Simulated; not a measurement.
**Cu on a two-dimensional sheet of InAs of the honeycomb type: a line through an energy map**

One line of a two-coordinate grid on Cu on a two-dimensional sheet of InAs of the honeycomb type (2 atoms of substrate and one adsorbate in a 1 × 1 cell): position of Cu3 along the first surface vector, from above In1 is varied, at position of Cu3 along the second surface vector, from above In1 = 0.222.

Computed with an electronic-structure code (DFT PBE+D3(BJ), scalar-relativistic, plane waves, PAW, unless a step's input says otherwise).

8 further runs of the same task are left out: 8 set aside as unsound or not needed. Runs told in other sessions of the task aren't counted.

## (1) Starting point

Symmetry: P1, No. 1, triclinic system. Conventional cell: a = 4.335 Å, b = 4.335 Å, c = 17.970 Å, α = 90.00°, β = 90.00°, γ = 120.00°. In (site symmetry 1) has 3 As at 2.59 Å in its first shell of neighbours. Around As (site symmetry 1) lie 3 In at 2.59 Å. Cu (site symmetry 1) has 1 In at 3.44 Å in its first shell of neighbours.

As a file:

```cif
data_structure
_symmetry_space_group_name_H-M 'P1'
_symmetry_Int_Tables_number 1
_cell_length_a 4.3354
_cell_length_b 4.3354
_cell_length_c 17.9695
_cell_angle_alpha 90.000
_cell_angle_beta 90.000
_cell_angle_gamma 120.000
_cell_volume 292.49
loop_
_atom_site_label
_atom_site_type_symbol
_atom_site_symmetry_multiplicity
_atom_site_Wyckoff_symbol
_atom_site_fract_x
_atom_site_fract_y
_atom_site_fract_z
_atom_site_occupancy
In1 In 1 a 0.33333 0.66667 0.25986 1
As1 As 1 a 0.66667 0.33333 0.22260 1
Cu1 Cu 1 a 0.33333 0.88889 0.44350 1
```

This is the geometry of the first run shown, built on a cell relaxed beforehand with the same method.

## (2) The scan

Atoms count from 1 in the order of the input.

Cu is moved over the surface cell at a fixed height above a rigid substrate; the origin of the map has the adsorbate above In1; the height is held at 3.30 Å.

The axes are (1) position of Cu3 along the first surface vector, from above In1: 9 values from 0.000 to 0.889, periodic; (2) position of Cu3 along the second surface vector, from above In1: 9 values from 0.000 to 0.889, periodic.

Nothing else is relaxed. Points are written as (first, second).

The two vectors of the plane (Å): (4.335, 0.000, 0.000); (-2.168, 3.755, 0.000).

## (3) Grid point (0/9, 2/9) of the map's two axes

The cell repeats along c, and a dipole correction in the vacuum removes the field between the copies.

The input, input.yaml:

```yaml
crystal:
  lattice:
    - [4.3353545871, 0.0, 0.0]
    - [-2.1676772936, 3.7545272069, 0.0]
    - [0.0, 0.0, 17.9695315915]
  atoms:
    - { symbol: In, position: [0.3333333333, 0.6666666667, 0.2598582811] }
    - { symbol: As, position: [0.6666666667, 0.3333333333, 0.2225990132] }
    - { symbol: Cu, position: [0.3333333333, 0.8888888889, 0.443502467], spin: 1.0 }
basis:
  ecutwfc: 420
kpoints:
  mp_grid: { grid: [6, 6, 1] }
hamiltonian:
  xc: pbe
  pseudopotentials: { kind: paw, paw: { folder: soft_1 } }
  dispersion: d3bj
scf:
  occupations: { method: gaussian, width: 0.05 }
output:
  forces: true
  eigenvalues: true
  populations: true
magnetization:
  spin_polarized: true
efield:
  axis: 3
  dipole_correction: true
  ramp_width: 0.04
```

Run with:

```bash
> dft run input.yaml --threads 1 --pin off --max-ram 3072MiB --backend cpu --events-out ev --progress --plain --runs-dir out
```

Log, cut to the lines that bear on the results:

```text
Warning: RAYON_NUM_THREADS=1 ignored (pool sized by the plan → 1); use --threads N
[...]
Pseudopotentials: kind: paw
Pseudopotential: In, paw, valence charge 13, recommended cutoff 420 eV (normal), <dir>
Pseudopotential: As, paw, valence charge 15, recommended cutoff 420 eV (normal), <dir>
Pseudopotential: Cu, paw, valence charge 19, recommended cutoff 420 eV (normal), <dir>
Functional definition: PBE
[...]
Crystal: 3 atoms, lattice volume = 292.494 Å³
Basis set: ecut = 420 eV, 5743 PW (Γ), exchange–correlation on 60×60×250 points (8 copies of the dense FFT grid, shifted against one another)
Bands: 29, of which v1, the nominal top of the filled ones, is band 24 counted from 1 (23 counted from 0)
Symmetry: 1 space group operations
k-points: 20 of 36 (time reversal used)
[...]
Starting moments: Σ|m| = 1 μB on 1 of 3 sites
[...]
SCF iter   1: F=—  HF=-17077.164716 eV  |F-HF|=—  |Δ(HF+E_count)|=         —  Δρ=3.09e-2 (↑3.08e-2 ↓3.09e-2)  dr2=1.53e1  dr2_m=2.88e-2  M=1.056 μB ∫|m|=1.070 μB  β_m=1.00  ethr=3.10e-3  p=-0.000 e·Å  D=-1.05e-6 V/Å  ΔV_dip=0.00 eV  dr2_dipole=2.28e0  V_vac-E_F(+/−)=4.59/4.59 eV  [...]
spin=Collinear: LDOS preconditioning applied to the charge; magnetization (m = ρ↑ − ρ↓) channel mixes plain (no charge-response kernel on spin).
[...]
spin-set hold released at iteration 6 (site moments contracting): the magnetisation degrees of freedom join the quasi-Newton model from the next iteration; the mixer history was flushed
[...]
density mixer auto → msr1: a metal under ldos (density of states about μ 1.20 of a free-electron gas's, 52 screened modes)
[...]
SCF iter  17: F=-17076.517580 eV  HF=-17076.517580 eV  |F-HF|=1.96e-10  |Δ(HF+E_count)|=   1.10e-9  Δρ=1.98e-7 (↑1.56e-7 ↓1.98e-7)  dr2=2.86e-10  dr2_m=2.85e-11  M=-0.000 μB ∫|m|=0.000 μB  ethr=1.18e-12  p=0.034 e·Å  D=2.10e-2 V/Å  ΔV_dip=-0.38 eV  dr2_dipole=1.74e-11  [...]
WARN: the starting moments were not kept: the SCF closed with an absolute magnetisation of 3.3e-5 μB, where they sum to 1 μB in size (1 site). That is at most 0.1 of that sum. Measured as dr2_m measures the in/out step, that magnetisation stands 6.8e-11 eV from none, at or under the [...]
SCF converged after 17 iterations
Magnetization: -0.0000 μB (23.5000 up, 23.5000 down)
Absolute magnetization: 0.0000 μB (∫|ρ↑−ρ↓|, with the PAW one-centre terms)
Spin contamination: 0.0000 ħ² per cell (⟨S²⟩ above its minimum at these occupations)
Per-site moments (μB) at R_I (Å): [(7.43753886820895e-7, 1.0687947716219166), (-5.427674967077747e-6, 1.0687947716219166), (-7.817462097482308e-6, 1.4180741471111877)]
Free energy (F): -17076.517580 eV
[...]
E sigma→0 (E₀):  -17076.516526 eV
Entropy (-TS):   -0.002109 eV (-0.703 meV/atom)
Fermi energy:    -1.633550 eV
Dipole field:    D = 0.021037 V/Å  (p = 0.034004 e·Å, saw-weighted, corrected)
Work function:   Φ+ = 4.7131 eV   Φ− = 5.0911 eV
Levels:          The Fermi level and band energies are counted from a zero that moves with the ramp; work functions are not
[...]
--- Forces (eV/Å), atoms counted from 1 ---
  atom   1  In    -0.03436536     0.06005137     0.50754298
  atom   2  As    -0.01110323    -0.03249602    -0.07860771
  atom   3  Cu     0.04546865    -0.02755555    -0.42893131
[...]
--- Band table (eV; the first three rows and the last of 40) ---
[...]
--- Löwdin populations: 3 sites ---
  site symbol       q [e]    m [muB]
     0     In     12.7654     0.0000
     1     As     15.2220    -0.0000
     2     Cu     18.9422    -0.0000
  spilling = 0.001499 (of n_electrons = 47.000000)
```

Wall time 61 s (1 thread of Arm Neoverse V1, shared host); peak memory 0.61 GiB.

This gives work function 4.71 eV (top face), 5.09 eV (bottom face); dipole along +c 0.034 e·Å per cell.

## (4) Grid point (1/9, 2/9) of the map's two axes

input.yaml: that of step 3 with these lines changed.

```diff
@@ -8,3 +8,3 @@
     - { symbol: As, position: [0.6666666667, 0.3333333333, 0.2225990132] }
-    - { symbol: Cu, position: [0.3333333333, 0.8888888889, 0.443502467], spin: 1.0 }
+    - { symbol: Cu, position: [0.4444444444, 0.8888888889, 0.443502467], spin: 1.0 }
 basis:
```

Run with:

```bash
> dft run input.yaml --threads 1 --pin off --max-ram 3072MiB --backend cpu --events-out ev --progress --plain --runs-dir out
```

Log, cut to the lines that bear on the results:

```text
Warning: RAYON_NUM_THREADS=1 ignored (pool sized by the plan → 1); use --threads N
[...]
Pseudopotentials: kind: paw
Pseudopotential: In, paw, valence charge 13, recommended cutoff 420 eV (normal), <dir>
Pseudopotential: As, paw, valence charge 15, recommended cutoff 420 eV (normal), <dir>
Pseudopotential: Cu, paw, valence charge 19, recommended cutoff 420 eV (normal), <dir>
Functional definition: PBE
[...]
Crystal: 3 atoms, lattice volume = 292.494 Å³
Basis set: ecut = 420 eV, 5743 PW (Γ), exchange–correlation on 60×60×250 points (8 copies of the dense FFT grid, shifted against one another)
Bands: 29, of which v1, the nominal top of the filled ones, is band 24 counted from 1 (23 counted from 0)
Symmetry: 2 space group operations
k-points: 13 of 36 (time reversal used)
[...]
Starting moments: Σ|m| = 1 μB on 1 of 3 sites
[...]
WARN: the starting moments were not kept: the SCF closed with an absolute magnetisation of 4.3e-5 μB, where they sum to 1 μB in size (1 site). That is at most 0.1 of that sum. Measured as dr2_m measures the in/out step, that magnetisation stands 9.6e-11 eV from none, at or under the [...]
Absolute magnetization: 0.0000 μB (∫|ρ↑−ρ↓|, with the PAW one-centre terms)
Spin contamination: 0.0000 ħ² per cell (⟨S²⟩ above its minimum at these occupations)
Per-site moments (μB) at R_I (Å): [(-5.544838645463491e-7, 1.0687947716392254), (6.470322208808971e-6, 1.0687947716392254), (1.2866807534440828e-5, 1.4040837246007032)]
Free energy (F): -17076.528851 eV
[...]
E sigma→0 (E₀):  -17076.527551 eV
Entropy (-TS):   -0.002600 eV (-0.867 meV/atom)
Fermi energy:    -1.635308 eV
Dipole field:    D = 0.021125 V/Å  (p = 0.034147 e·Å, saw-weighted, corrected)
Work function:   Φ+ = 4.7111 eV   Φ− = 5.0907 eV
Levels:          The Fermi level and band energies are counted from a zero that moves with the ramp; work functions are not
[...]
--- Forces (eV/Å), atoms counted from 1 ---
  atom   1  In    -0.00000000     0.06445802     0.52230713
  atom   2  As     0.00000000    -0.03895244    -0.08019956
  atom   3  Cu     0.00000000    -0.02550854    -0.44211458
[...]
--- Band table (eV; the first three rows and the last of 26) ---
[...]
--- Löwdin populations: 3 sites ---
  site symbol       q [e]    m [muB]
     0     In     12.7663    -0.0000
     1     As     15.2209     0.0000
     2     Cu     18.9422     0.0000
  spilling = 0.001502 (of n_electrons = 47.000000)
```

Run time: 43 s. Hardware: 1 thread of Arm Neoverse V1, shared host; peak memory 0.55 GiB.

Read from this run: work function 4.71 eV (top face), 5.09 eV (bottom face); dipole along +c 0.034 e·Å per cell.

## (5) Grid point (4/9, 2/9) of the map's two axes

input.yaml: that of step 4 with these lines changed.

```diff
@@ -8,3 +8,3 @@
     - { symbol: As, position: [0.6666666667, 0.3333333333, 0.2225990132] }
-    - { symbol: Cu, position: [0.4444444444, 0.8888888889, 0.443502467], spin: 1.0 }
+    - { symbol: Cu, position: [0.7777777778, 0.8888888889, 0.443502467], spin: 1.0 }
 basis:
```

Run with:

```bash
> dft run input.yaml --threads 1 --pin off --max-ram 3072MiB --backend cpu --events-out ev --progress --plain --runs-dir out
```

Log, cut to the lines that bear on the results:

```text
Warning: RAYON_NUM_THREADS=1 ignored (pool sized by the plan → 1); use --threads N
[...]
Pseudopotentials: kind: paw
Pseudopotential: In, paw, valence charge 13, recommended cutoff 420 eV (normal), <dir>
Pseudopotential: As, paw, valence charge 15, recommended cutoff 420 eV (normal), <dir>
Pseudopotential: Cu, paw, valence charge 19, recommended cutoff 420 eV (normal), <dir>
Functional definition: PBE
[...]
Crystal: 3 atoms, lattice volume = 292.494 Å³
Basis set: ecut = 420 eV, 5743 PW (Γ), exchange–correlation on 60×60×250 points (8 copies of the dense FFT grid, shifted against one another)
Bands: 29, of which v1, the nominal top of the filled ones, is band 24 counted from 1 (23 counted from 0)
Symmetry: 2 space group operations
k-points: 13 of 36 (time reversal used)
[...]
Starting moments: Σ|m| = 1 μB on 1 of 3 sites
[...]
WARN: the starting moments were not kept: the SCF closed with an absolute magnetisation of 2.4e-5 μB, where they sum to 1 μB in size (1 site). That is at most 0.1 of that sum. Measured as dr2_m measures the in/out step, that magnetisation stands 3.6e-11 eV from none, at or under the [...]
Absolute magnetization: 0.0000 μB (∫|ρ↑−ρ↓|, with the PAW one-centre terms)
Spin contamination: 0.0000 ħ² per cell (⟨S²⟩ above its minimum at these occupations)
Per-site moments (μB) at R_I (Å): [(5.106788567152013e-7, 1.0687947716219166), (-3.265658293643603e-6, 1.0687947716219166), (-7.731587839746307e-6, 1.5253851103995952)]
Free energy (F): -17076.453294 eV
[...]
E sigma→0 (E₀):  -17076.452336 eV
Entropy (-TS):   -0.001915 eV (-0.638 meV/atom)
Fermi energy:    -1.654047 eV
Dipole field:    D = 0.020984 V/Å  (p = 0.033919 e·Å, saw-weighted, corrected)
Work function:   Φ+ = 4.7511 eV   Φ− = 5.1282 eV
Levels:          The Fermi level and band energies are counted from a zero that moves with the ramp; work functions are not
[...]
--- Forces (eV/Å), atoms counted from 1 ---
  atom   1  In     0.04719910     0.02725041     0.39600780
  atom   2  As     0.01805585     0.01042455    -0.06497122
  atom   3  Cu    -0.06525389    -0.03767435    -0.33103189
[...]
--- Band table (eV; the first three rows and the last of 26) ---
[...]
--- Löwdin populations: 3 sites ---
  site symbol       q [e]    m [muB]
     0     In     12.7606     0.0000
     1     As     15.2296    -0.0000
     2     Cu     18.9401    -0.0000
  spilling = 0.001483 (of n_electrons = 47.000000)
```

It took 44 s on 1 thread of Arm Neoverse V1, shared host; peak memory 0.54 GiB.

This gives work function 4.75 eV (top face), 5.13 eV (bottom face); dipole along +c 0.034 e·Å per cell.

## (6) The run at (6/9, 2/9) of the map's two axes

input.yaml: that of step 5 with these lines changed.

```diff
@@ -8,3 +8,3 @@
     - { symbol: As, position: [0.6666666667, 0.3333333333, 0.2225990132] }
-    - { symbol: Cu, position: [0.7777777778, 0.8888888889, 0.443502467], spin: 1.0 }
+    - { symbol: Cu, position: [1.0, 0.8888888889, 0.443502467], spin: 1.0 }
 basis:
```

Run with:

```bash
> dft run input.yaml --threads 1 --pin off --max-ram 3072MiB --backend cpu --events-out ev --progress --plain --runs-dir out
```

Log, cut to the lines that bear on the results:

```text
Warning: RAYON_NUM_THREADS=1 ignored (pool sized by the plan → 1); use --threads N
[...]
Pseudopotentials: kind: paw
Pseudopotential: In, paw, valence charge 13, recommended cutoff 420 eV (normal), <dir>
Pseudopotential: As, paw, valence charge 15, recommended cutoff 420 eV (normal), <dir>
Pseudopotential: Cu, paw, valence charge 19, recommended cutoff 420 eV (normal), <dir>
Functional definition: PBE
[...]
Crystal: 3 atoms, lattice volume = 292.494 Å³
Basis set: ecut = 420 eV, 5743 PW (Γ), exchange–correlation on 60×60×250 points (8 copies of the dense FFT grid, shifted against one another)
Bands: 29, of which v1, the nominal top of the filled ones, is band 24 counted from 1 (23 counted from 0)
Symmetry: 1 space group operations
k-points: 20 of 36 (time reversal used)
[...]
Starting moments: Σ|m| = 1 μB on 1 of 3 sites
[...]
WARN: the starting moments were not kept: the SCF closed with an absolute magnetisation of 4.9e-5 μB, where they sum to 1 μB in size (1 site). That is at most 0.1 of that sum. Measured as dr2_m measures the in/out step, that magnetisation stands 1.2e-10 eV from none, at or under the [...]
Absolute magnetization: 0.0001 μB (∫|ρ↑−ρ↓|, with the PAW one-centre terms)
Spin contamination: 0.0000 ħ² per cell (⟨S²⟩ above its minimum at these occupations)
Per-site moments (μB) at R_I (Å): [(2.938216293902753e-7, 1.0687947716219166), (-5.19390227122714e-6, 1.0687947716219166), (-2.300053632490119e-5, 1.6134379448653575)]
Free energy (F): -17076.430273 eV
[...]
E sigma→0 (E₀):  -17076.428981 eV
Entropy (-TS):   -0.002584 eV (-0.861 meV/atom)
Fermi energy:    -1.675654 eV
Dipole field:    D = 0.021061 V/Å  (p = 0.034044 e·Å, saw-weighted, corrected)
Work function:   Φ+ = 4.7783 eV   Φ− = 5.1567 eV
Levels:          The Fermi level and band energies are counted from a zero that moves with the ramp; work functions are not
[...]
--- Forces (eV/Å), atoms counted from 1 ---
  atom   1  In    -0.01828922     0.01321023     0.34860012
  atom   2  As    -0.00789892     0.02905191    -0.05813732
  atom   3  Cu     0.02618920    -0.04226342    -0.29045959
[...]
--- Band table (eV; the first three rows and the last of 40) ---
[...]
--- Löwdin populations: 3 sites ---
  site symbol       q [e]    m [muB]
     0     In     12.7579     0.0000
     1     As     15.2328    -0.0000
     2     Cu     18.9397    -0.0000
  spilling = 0.001480 (of n_electrons = 47.000000)
```

Wall time 70 s (1 thread of Arm Neoverse V1, shared host); peak memory 0.61 GiB.

This gives work function 4.78 eV (top face), 5.16 eV (bottom face); dipole along +c 0.034 e·Å per cell.

(Part 1 of 2 ends here.)
